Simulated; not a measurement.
**A two-dimensional sheet of TiO₂ of the 1H type: a line through an energy map**

Aim: follow the energy of a two-dimensional sheet of TiO₂ of the 1H type (3 atoms in the cell) along one coordinate, thickness: height of O2 above O3, all heights scaled alike, with the other held at lattice constant a of the sheet (both vectors scaled alike) = 2.870 Å.

Program: an electronic-structure code. Level of theory: DFT PBE+D3(BJ), scalar-relativistic, plane waves, PAW. These are calculated values, not measurements.

20 further runs of the same task are left out: 1 for a known fault of the program, 19 set aside as unsound or not needed. Runs told in other sessions of the task aren't counted.

### 1 The starting structure

Symmetry: P-6m2, No. 187, hexagonal system. The conventional cell has a = 2.870 Å, b = 2.870 Å, c = 32.000 Å, α = 90.00°, β = 90.00°, γ = 120.00°. Ti (site symmetry -6m2) is surrounded by 6 O at 1.96 Å. Around O (site symmetry 3m) lie 3 Ti at 1.96 Å.

As a file:

```
Ti O
1.0
     2.87000    0.00000    0.00000
    -1.43500    2.48549    0.00000
     0.00000    0.00000   32.00000
Ti O
1 2
Direct
  0.00000 0.00000 0.50000
  0.33333 0.66667 0.53248
  0.33333 0.66667 0.46752
```

This is the geometry of the first run shown, built on a cell relaxed beforehand with the same method.

### 2 Plan of the line

Atoms count from 1 in the order of the input.

The lattice constant and the thickness of a sheet are varied, nothing relaxed.

The axes are (1) lattice constant a of the sheet (both vectors scaled alike): 7 values from 2.698 to 3.042 Å; (2) thickness: height of O2 above O3, all heights scaled alike: 7 values from 2.079 to 2.430 Å.

Nothing else is relaxed. Points are written as (first, second).

### 3 The run at (2.870 Å, 2.079 Å)

Along c the cell is not periodic, so the sheet has no images above or below.

input.yaml

```yaml
crystal:
  lattice:
    - [2.87, 0.0, 0.0]
    - [-1.435, 2.4854929089, 0.0]
    - [0.0, 0.0, 32.0]
  atoms:
    - { symbol: Ti, position: [0.0, 0.0, 0.5] }
    - { symbol: O, position: [0.3333333333, 0.6666666667, 0.532484375] }
    - { symbol: O, position: [0.3333333333, 0.6666666667, 0.467515625] }
  periodic: [true, true, false]
basis:
  ecutwfc: 420
kpoints:
  mp_grid: { grid: [12, 12, 1] }
hamiltonian:
  xc: pbe
  pseudopotentials: { kind: paw, paw: { folder: soft_1 } }
  dispersion: d3bj
scf:
  occupations: { method: gaussian, width: 0.02 }
output:
  forces: true
  stress: true
  eigenvalues: true
```

Command:

```
dft run input.yaml --threads 1 --pin off --max-ram 3072MiB --backend cpu --events-out ev --progress --plain --runs-dir out
```

Log, shortened:

```text
Warning: RAYON_NUM_THREADS=1 ignored (pool sized by the plan → 1); use --threads N
[...]
Pseudopotentials: kind: paw
Pseudopotential: Ti, paw, valence charge 12, recommended cutoff 420 eV (normal), <dir>
Pseudopotential: O, paw, valence charge 6, recommended cutoff 420 eV (normal), <dir>
Functional definition: PBE
[...]
Crystal: 3 atoms, lattice volume = 228.268 Å³
Basis set: ecut = 420 eV, 4463 PW (Γ), exchange–correlation on 40×40×432 points (8 copies of the dense FFT grid, shifted against one another)
Bands: 16, of which v1, the nominal top of the filled ones, is band 12 counted from 1 (11 counted from 0)
Symmetry: 12 space group operations
Space group: P-6m2 (ITA 187), of the structure as read, at distance tolerance 6.1e-5 Å
k-points: 19 of 144 (time reversal used)
[...]
SCF iter   1: F=—  HF=-3641.545222 eV  |F-HF|=—  |Δ(HF+E_count)|=         —  Δρ=8.94e-2  dr2=1.93e1  ethr=3.10e-3  ⟨swp⟩=14.1  Hψ=2692  notcnv=0
[...]
SCF iter  10: F=-3637.133904 eV  HF=-3637.133904 eV  |F-HF|=1.57e-8  |Δ(HF+E_count)|=   3.23e-8  Δρ=3.57e-6  dr2=2.22e-8  ethr=4.17e-10  ⟨swp⟩=10.8  Hψ=2075  notcnv=0
[...]
SCF converged after 10 iterations
Free energy (F): -3637.133904 eV
[...]
E sigma→0 (E₀):  -3637.133904 eV
Fermi energy:    -7.498271 eV
[...]
--- Forces (eV/Å), atoms counted from 1 ---
  atom   1  Ti     0.00000000    -0.00000000     0.00000000
  atom   2  O      0.00000000    -0.00000000     3.17993820
  atom   3  O      0.00000000    -0.00000000    -3.17993820
[...]
--- 2D stress c σ (N/m, compression-positive) ---
        2.913390       0.000000       0.000000
        0.000000       2.913390       0.000000
        0.000000       0.000000       0.000000
  P = ½ c Tr σ = 2.9134 N/m
--- Band table (eV; the first three rows and the last of 19) ---
  k-point 0: bands = ["-64.9325", "-41.1790", "-40.9320", "-40.9320", "-26.7893", "-24.3443", "-13.1240", "-11.8897", "-11.8897", "-10.2140", "-10.2140", "-8.2165", "-4.7550", "-3.8622", "-3.8622", "-3.4643"]
[...]
```

Wall time 9.5 s (1 thread of Arm Neoverse V1, shared host); peak memory 0.39 GiB.

This gives gap on the mesh 0.92 eV; ionisation potential 7.96 eV; electron affinity 7.04 eV.

### 4 Grid point (2.870 Å, 2.137 Å)

Edit input.yaml of step 3 so:

```diff
@@ -7,4 +7,4 @@
     - { symbol: Ti, position: [0.0, 0.0, 0.5] }
-    - { symbol: O, position: [0.3333333333, 0.6666666667, 0.532484375] }
-    - { symbol: O, position: [0.3333333333, 0.6666666667, 0.467515625] }
+    - { symbol: O, position: [0.3333333333, 0.6666666667, 0.533390625] }
+    - { symbol: O, position: [0.3333333333, 0.6666666667, 0.466609375] }
   periodic: [true, true, false]
```

Command:

```
dft run input.yaml --threads 1 --pin off --max-ram 3072MiB --backend cpu --events-out ev --progress --plain --runs-dir out
```

Log, shortened:

```text
Warning: RAYON_NUM_THREADS=1 ignored (pool sized by the plan → 1); use --threads N
[...]
[... 4 set-up lines as earlier in the session ...]
[...]
Crystal: 3 atoms, lattice volume = 228.268 Å³
Basis set: ecut = 420 eV, 4463 PW (Γ), exchange–correlation on 40×40×432 points (8 copies of the dense FFT grid, shifted against one another)
Bands: 16, of which v1, the nominal top of the filled ones, is band 12 counted from 1 (11 counted from 0)
[... 2 set-up lines as earlier in the session ...]
k-points: 19 of 144 (time reversal used)
[...]
SCF iter   1: F=—  HF=-3641.586058 eV  |F-HF|=—  |Δ(HF+E_count)|=         —  Δρ=8.84e-2  dr2=1.92e1  ethr=3.10e-3  ⟨swp⟩=13.6  Hψ=2665  notcnv=0
[...]
SCF iter  10: F=-3637.283613 eV  HF=-3637.283613 eV  |F-HF|=6.30e-9  |Δ(HF+E_count)|=   8.97e-8  Δρ=2.58e-6  dr2=5.94e-9  ethr=4.17e-10  ⟨swp⟩=10.4  Hψ=1950  notcnv=0
[...]
SCF converged after 10 iterations
Free energy (F): -3637.283613 eV
[...]
E sigma→0 (E₀):  -3637.283613 eV
Fermi energy:    -7.658394 eV
[...]
--- Forces (eV/Å), atoms counted from 1 ---
  atom   1  Ti     0.00000000     0.00000000     0.00000000
  atom   2  O      0.00000000    -0.00000000     2.00505071
  atom   3  O     -0.00000000    -0.00000000    -2.00505071
[...]
--- 2D stress c σ (N/m, compression-positive) ---
        1.810575       0.000000       0.000000
        0.000000       1.810575       0.000000
        0.000000       0.000000       0.000000
  P = ½ c Tr σ = 1.8106 N/m
--- Band table (eV; the first three rows and the last of 19) ---
  k-point 0: bands = ["-65.0328", "-41.2682", "-41.0242", "-41.0242", "-26.6766", "-24.4637", "-13.0856", "-11.7349", "-11.7349", "-10.1844", "-10.1844", "-8.4319", "-4.9592", "-4.0032", "-4.0032", "-3.7376"]
[...]
```

Wall time 8.3 s (1 thread of Arm Neoverse V1, shared host); peak memory 0.38 GiB.

Read from this run: gap on the mesh 1.05 eV; ionisation potential 8.18 eV; electron affinity 7.14 eV.

### 5 The run at (2.870 Å, 2.196 Å)

Edit input.yaml of step 4 so:

```diff
@@ -7,4 +7,4 @@
     - { symbol: Ti, position: [0.0, 0.0, 0.5] }
-    - { symbol: O, position: [0.3333333333, 0.6666666667, 0.533390625] }
-    - { symbol: O, position: [0.3333333333, 0.6666666667, 0.466609375] }
+    - { symbol: O, position: [0.3333333333, 0.6666666667, 0.5343125] }
+    - { symbol: O, position: [0.3333333333, 0.6666666667, 0.4656875] }
   periodic: [true, true, false]
```

Command:

```
dft run input.yaml --threads 1 --pin off --max-ram 3072MiB --backend cpu --events-out ev --progress --plain --runs-dir out
```

Log, shortened:

```text
[...]
SCF converged after 10 iterations
Free energy (F): -3637.369896 eV
[...]
E sigma→0 (E₀):  -3637.369896 eV
Fermi energy:    -7.809813 eV
[...]
--- Forces (eV/Å), atoms counted from 1 ---
  atom   1  Ti    -0.00000000    -0.00000000     0.00000000
  atom   2  O      0.00000000    -0.00000000     0.94015498
  atom   3  O      0.00000000    -0.00000000    -0.94015498
[...]
--- 2D stress c σ (N/m, compression-positive) ---
        0.826981       0.000000       0.000000
        0.000000       0.826981       0.000000
        0.000000       0.000000       0.000000
  P = ½ c Tr σ = 0.8270 N/m
--- Band table (eV; the first three rows and the last of 19) ---
  k-point 0: bands = ["-65.1337", "-41.3562", "-41.1184", "-41.1184", "-26.5765", "-24.5741", "-13.0526", "-11.5859", "-11.5859", "-10.1488", "-10.1488", "-8.6309", "-5.1716", "-4.1449", "-4.1449", "-4.0069"]
[...]
```

Run time: 9.2 s. Hardware: 1 thread of Arm Neoverse V1, shared host; peak memory 0.38 GiB.

This gives gap on the mesh 1.16 eV; ionisation potential 8.39 eV; electron affinity 7.23 eV.

### 6 Grid point (2.870 Å, 2.254 Å)

Edit input.yaml of step 5 so:

```diff
@@ -7,4 +7,4 @@
     - { symbol: Ti, position: [0.0, 0.0, 0.5] }
-    - { symbol: O, position: [0.3333333333, 0.6666666667, 0.5343125] }
-    - { symbol: O, position: [0.3333333333, 0.6666666667, 0.4656875] }
+    - { symbol: O, position: [0.3333333333, 0.6666666667, 0.53521875] }
+    - { symbol: O, position: [0.3333333333, 0.6666666667, 0.46478125] }
   periodic: [true, true, false]
```

Command:

```
dft run input.yaml --threads 1 --pin off --max-ram 3072MiB --backend cpu --events-out ev --progress --plain --runs-dir out
```

Log, shortened:

```text
Warning: RAYON_NUM_THREADS=1 ignored (pool sized by the plan → 1); use --threads N
[...]
[... 4 set-up lines as earlier in the session ...]
[...]
Crystal: 3 atoms, lattice volume = 228.268 Å³
Basis set: ecut = 420 eV, 4463 PW (Γ), exchange–correlation on 40×40×432 points (8 copies of the dense FFT grid, shifted against one another)
Bands: 16, of which v1, the nominal top of the filled ones, is band 12 counted from 1 (11 counted from 0)
[... 2 set-up lines as earlier in the session ...]
k-points: 19 of 144 (time reversal used)
[...]
SCF iter   1: F=—  HF=-3641.511875 eV  |F-HF|=—  |Δ(HF+E_count)|=         —  Δρ=8.66e-2  dr2=1.92e1  ethr=3.10e-3  ⟨swp⟩=13.4  Hψ=2639  notcnv=0
[...]
SCF iter  11: F=-3637.396792 eV  HF=-3637.396792 eV  |F-HF|=1.95e-10  |Δ(HF+E_count)|=   9.42e-8  Δρ=1.90e-6  dr2=5.85e-9  ethr=4.17e-10  ⟨swp⟩=10.8  Hψ=2067  notcnv=0
[...]
SCF converged after 11 iterations
Free energy (F): -3637.396792 eV
[...]
E sigma→0 (E₀):  -3637.396792 eV
Fermi energy:    -7.946455 eV
[...]
--- Forces (eV/Å), atoms counted from 1 ---
  atom   1  Ti     0.00000000    -0.00000000     0.00000000
  atom   2  O      0.00000000    -0.00000000     0.00451053
  atom   3  O     -0.00000000    -0.00000000    -0.00451053
[...]
--- 2D stress c σ (N/m, compression-positive) ---
       -0.011211       0.000000       0.000000
        0.000000      -0.011211       0.000000
        0.000000       0.000000       0.000000
  P = ½ c Tr σ = -0.0112 N/m
--- Band table (eV; the first three rows and the last of 19) ---
  k-point 0: bands = ["-65.2317", "-41.4404", "-41.2111", "-41.2111", "-26.4891", "-24.6715", "-13.0253", "-11.4463", "-11.4463", "-10.1086", "-10.1086", "-8.8085", "-5.3834", "-4.2823", "-4.2823", "-4.2626"]
[...]
```

It took 8.5 s on 1 thread of Arm Neoverse V1, shared host; peak memory 0.38 GiB.

From the log: gap on the mesh 1.24 eV; ionisation potential 8.57 eV; electron affinity 7.32 eV.

### 7 Point (2.870 Å, 2.313 Å)

Edit input.yaml of step 6 so:

```diff
@@ -7,4 +7,4 @@
     - { symbol: Ti, position: [0.0, 0.0, 0.5] }
-    - { symbol: O, position: [0.3333333333, 0.6666666667, 0.53521875] }
-    - { symbol: O, position: [0.3333333333, 0.6666666667, 0.46478125] }
+    - { symbol: O, position: [0.3333333333, 0.6666666667, 0.536140625] }
+    - { symbol: O, position: [0.3333333333, 0.6666666667, 0.463859375] }
   periodic: [true, true, false]
```

Command:

```
dft run input.yaml --threads 1 --pin off --max-ram 3072MiB --backend cpu --events-out ev --progress --plain --runs-dir out
```

Log, shortened:

```text
Warning: RAYON_NUM_THREADS=1 ignored (pool sized by the plan → 1); use --threads N
[...]
[... 4 set-up lines as earlier in the session ...]
[...]
Crystal: 3 atoms, lattice volume = 228.268 Å³
Basis set: ecut = 420 eV, 4463 PW (Γ), exchange–correlation on 40×40×432 points (8 copies of the dense FFT grid, shifted against one another)
Bands: 16, of which v1, the nominal top of the filled ones, is band 12 counted from 1 (11 counted from 0)
[... 2 set-up lines as earlier in the session ...]
k-points: 19 of 144 (time reversal used)
[...]
SCF iter   1: F=—  HF=-3641.407403 eV  |F-HF|=—  |Δ(HF+E_count)|=         —  Δρ=8.60e-2  dr2=1.93e1  ethr=3.10e-3  ⟨swp⟩=13.0  Hψ=2621  notcnv=0
[...]
SCF iter  10: F=-3637.371440 eV  HF=-3637.371440 eV  |F-HF|=3.45e-8  |Δ(HF+E_count)|=   9.71e-8  Δρ=4.37e-6  dr2=3.60e-8  ethr=4.17e-10  ⟨swp⟩=8.9  Hψ=2212  notcnv=0
[...]
SCF converged after 10 iterations
Free energy (F): -3637.371440 eV
[...]
E sigma→0 (E₀):  -3637.371440 eV
Fermi energy:    -8.074022 eV
[...]
--- Forces (eV/Å), atoms counted from 1 ---
  atom   1  Ti     0.00000000    -0.00000000     0.00000000
  atom   2  O     -0.00000000    -0.00000000    -0.84828156
  atom   3  O     -0.00000000    -0.00000000     0.84828156
[...]
--- 2D stress c σ (N/m, compression-positive) ---
       -0.735389       0.000000       0.000000
        0.000000      -0.735389       0.000000
        0.000000       0.000000       0.000000
  P = ½ c Tr σ = -0.7354 N/m
--- Band table (eV; the first three rows and the last of 19) ---
  k-point 0: bands = ["-65.3284", "-41.5222", "-41.3034", "-41.3034", "-26.4089", "-24.7595", "-13.0019", "-11.3099", "-11.3099", "-10.0623", "-10.0623", "-8.9725", "-5.5991", "-4.5121", "-4.5121", "-4.4185"]
[...]
```

It took 9 s on 1 thread of Arm Neoverse V1, shared host; peak memory 0.38 GiB.

This gives gap on the mesh 1.32 eV; ionisation potential 8.73 eV; electron affinity 7.42 eV.

### 8 Variant: occupations.method fermi_dirac, occupations.width 0.001, n_extra_bands 32, lower_state_search off, ecutwfc left out

Edit input.yaml of step 7 so:

```diff
@@ -10,4 +10,2 @@
   periodic: [true, true, false]
-basis:
-  ecutwfc: 420
 kpoints:
@@ -19,6 +17,8 @@
 scf:
-  occupations: { method: gaussian, width: 0.02 }
+  occupations: { method: fermi_dirac, width: 0.001 }
+  n_extra_bands: 32
+  lower_state_search: "off"
 output:
   forces: true
+  eigenvalues: true
   stress: true
-  eigenvalues: true
```

Command:

```
dft run input.yaml --threads 1 --pin off --max-ram 3072MiB --backend cpu --events-out ev --progress --plain --runs-dir out
```

Log, shortened:

```text
Warning: RAYON_NUM_THREADS=1 ignored (pool sized by the plan → 1); use --threads N
scf.n_extra_bands = 32 over 12 filled bands (N_el = 24.0): the run solves 44 bands
[...]
[... 4 set-up lines as earlier in the session ...]
[...]
Crystal: 3 atoms, lattice volume = 228.268 Å³
Basis set: ecut = 420 eV, 4463 PW (Γ), exchange–correlation on 40×40×432 points (8 copies of the dense FFT grid, shifted against one another)
Bands: 44, of which v1, the nominal top of the filled ones, is band 12 counted from 1 (11 counted from 0)
[... 2 set-up lines as earlier in the session ...]
k-points: 19 of 144 (time reversal used)
[...]
SCF iter   1: F=—  HF=-3641.406287 eV  |F-HF|=—  |Δ(HF+E_count)|=         —  Δρ=8.60e-2  dr2=1.93e1  ethr=3.10e-3  ⟨swp⟩=9.7  Hψ=5860  notcnv=0  defer=273
[...]
SCF iter  10: F=-3637.371440 eV  HF=-3637.371441 eV  |F-HF|=4.14e-8  |Δ(HF+E_count)|=   1.06e-7  Δρ=6.28e-6  dr2=4.41e-8  ethr=4.17e-10  ⟨swp⟩=28.9  Hψ=11324  notcnv=0
[...]
SCF converged after 10 iterations
Free energy (F): -3637.371440 eV
[...]
E sigma→0 (E₀):  -3637.371440 eV
Fermi energy:    -8.073881 eV
[...]
--- Forces (eV/Å), atoms counted from 1 ---
  atom   1  Ti     0.00000000    -0.00000000     0.00000000
  atom   2  O     -0.00000000    -0.00000000    -0.84829941
  atom   3  O     -0.00000000    -0.00000000     0.84829941
[...]
--- 2D stress c σ (N/m, compression-positive) ---
       -0.735462      -0.000000       0.000000
        0.000000      -0.735462       0.000000
        0.000000       0.000000       0.000000
  P = ½ c Tr σ = -0.7355 N/m
--- Band table (eV; the first three rows and the last of 19) ---
[...]
  ° read free of the cell's end (the report's vacuum.weakly_bound_levels)
```

It took 19 s on 1 thread of Arm Neoverse V1, shared host; peak memory 0.47 GiB.

```
    run     ending       energy change  gap (eV)  force (eV/Å)  cycles  time
 step 7  converged                   0      1.32          0.85      10   9 s
variant  converged  0.0 meV/atom (σ→0)      1.32          0.85      10  19 s
```

The changed input (smearing, band count and search for lower states) leaves the energy the same to the digits printed. Cost: 19 s against 9 s.

### 9 The run at (2.870 Å, 2.372 Å)

Edit input.yaml of step 7 so:

```diff
@@ -7,4 +7,4 @@
     - { symbol: Ti, position: [0.0, 0.0, 0.5] }
-    - { symbol: O, position: [0.3333333333, 0.6666666667, 0.536140625] }
-    - { symbol: O, position: [0.3333333333, 0.6666666667, 0.463859375] }
+    - { symbol: O, position: [0.3333333333, 0.6666666667, 0.5370625] }
+    - { symbol: O, position: [0.3333333333, 0.6666666667, 0.4629375] }
   periodic: [true, true, false]
```

Command:

```
dft run input.yaml --threads 1 --pin off --max-ram 3072MiB --backend cpu --events-out ev --progress --plain --runs-dir out
```

Log, shortened:

```text
[...]
SCF converged after 10 iterations
Free energy (F): -3637.298426 eV
[...]
E sigma→0 (E₀):  -3637.298426 eV
Fermi energy:    -8.191814 eV
[...]
--- Forces (eV/Å), atoms counted from 1 ---
  atom   1  Ti     0.00000000    -0.00000000     0.00000000
  atom   2  O     -0.00000000    -0.00000000    -1.61298999
  atom   3  O     -0.00000000    -0.00000000     1.61298999
[...]
--- 2D stress c σ (N/m, compression-positive) ---
       -1.338297      -0.000000       0.000000
        0.000000      -1.338297       0.000000
        0.000000       0.000000       0.000000
  P = ½ c Tr σ = -1.3383 N/m
--- Band table (eV; the first three rows and the last of 19) ---
  k-point 0: bands = ["-65.4224", "-41.6008", "-41.3939", "-41.3939", "-26.3351", "-24.8367", "-12.9823", "-11.1784", "-11.1784", "-10.0112", "-10.0112", "-9.1213", "-5.8139", "-4.7508", "-4.7508", "-4.5514"]
[...]
```

It took 8.4 s on 1 thread of Arm Neoverse V1, shared host; peak memory 0.38 GiB.

From the log: gap on the mesh 1.37 eV; ionisation potential 8.88 eV; electron affinity 7.50 eV.

### 10 Point (2.870 Å, 2.430 Å)

Edit input.yaml of step 9 so:

```diff
@@ -7,4 +7,4 @@
     - { symbol: Ti, position: [0.0, 0.0, 0.5] }
-    - { symbol: O, position: [0.3333333333, 0.6666666667, 0.5370625] }
-    - { symbol: O, position: [0.3333333333, 0.6666666667, 0.4629375] }
+    - { symbol: O, position: [0.3333333333, 0.6666666667, 0.53796875] }
+    - { symbol: O, position: [0.3333333333, 0.6666666667, 0.46203125] }
   periodic: [true, true, false]
```

Command:

```
dft run input.yaml --threads 1 --pin off --max-ram 3072MiB --backend cpu --events-out ev --progress --plain --runs-dir out
```

Log, shortened:

```text
[...]
SCF converged after 10 iterations
Free energy (F): -3637.184933 eV
[...]
E sigma→0 (E₀):  -3637.184933 eV
Fermi energy:    -8.301425 eV
[...]
--- Forces (eV/Å), atoms counted from 1 ---
  atom   1  Ti     0.00000000    -0.00000000     0.00000000
  atom   2  O      0.00000000    -0.00000000    -2.28860401
  atom   3  O     -0.00000000    -0.00000000     2.28860401
[...]
--- 2D stress c σ (N/m, compression-positive) ---
       -1.816911      -0.000000       0.000000
       -0.000000      -1.816911       0.000000
        0.000000       0.000000       0.000000
  P = ½ c Tr σ = -1.8169 N/m
--- Band table (eV; the first three rows and the last of 19) ---
  k-point 0: bands = ["-65.5110", "-41.6742", "-41.4800", "-41.4800", "-26.2676", "-24.9025", "-12.9663", "-11.0534", "-11.0534", "-9.9565", "-9.9565", "-9.2544", "-6.0226", "-4.9745", "-4.9745", "-4.6780"]
[...]
```

It took 9 s on 1 thread of Arm Neoverse V1, shared host; peak memory 0.38 GiB.

From the log: gap on the mesh 1.41 eV; ionisation potential 9.01 eV; electron affinity 7.59 eV.

### 11 What came out

```
thickness: height of O2 above O3, all heights scaled alike (Å)  step  energy (meV/atom)  slope (meV/atom per Å)  band gap on the k-mesh (eV)
                                                         2.079     3                 88                   −1060                         0.92
                                                         2.137     4                 38                    −668                         1.05
                                                         2.196     5                  9                    −313                         1.16
                                                         2.254     6                  0                      −1                         1.24
                                                         2.313     7                  8                     283                         1.32
                                                         2.372     9                 33                     538                         1.37
                                                         2.430    10                 71                     763                         1.41
```

Energies count from the lowest point of the line. Slopes come from the forces (and the stress, where the cell changes), not from differences of energies.

```
                                                                                                                                                  run       outcome
step 8, run with occupations.method fermi_dirac, occupations.width 0.001, n_extra_bands 32, lower_state_search off, ecutwfc left out (against step 7)  0.0 meV/atom
```

What this shows: Of the points computed the energy is lowest at 2.254 Å. Energies and slopes round the minimum, fitted together, put the minimum at 2.2542 Å, with a curvature of about 5100 meV/atom per Å². The highest point computed, at 2.079 Å, lies 88 meV/atom above the lowest. This is one cut through a surface in two coordinates; it holds the lowest point sampled, which need not be a minimum.

The gaps are Kohn-Sham values of a semilocal functional, not quasiparticle or optical gaps. Such gaps usually fall short of the measured ones.
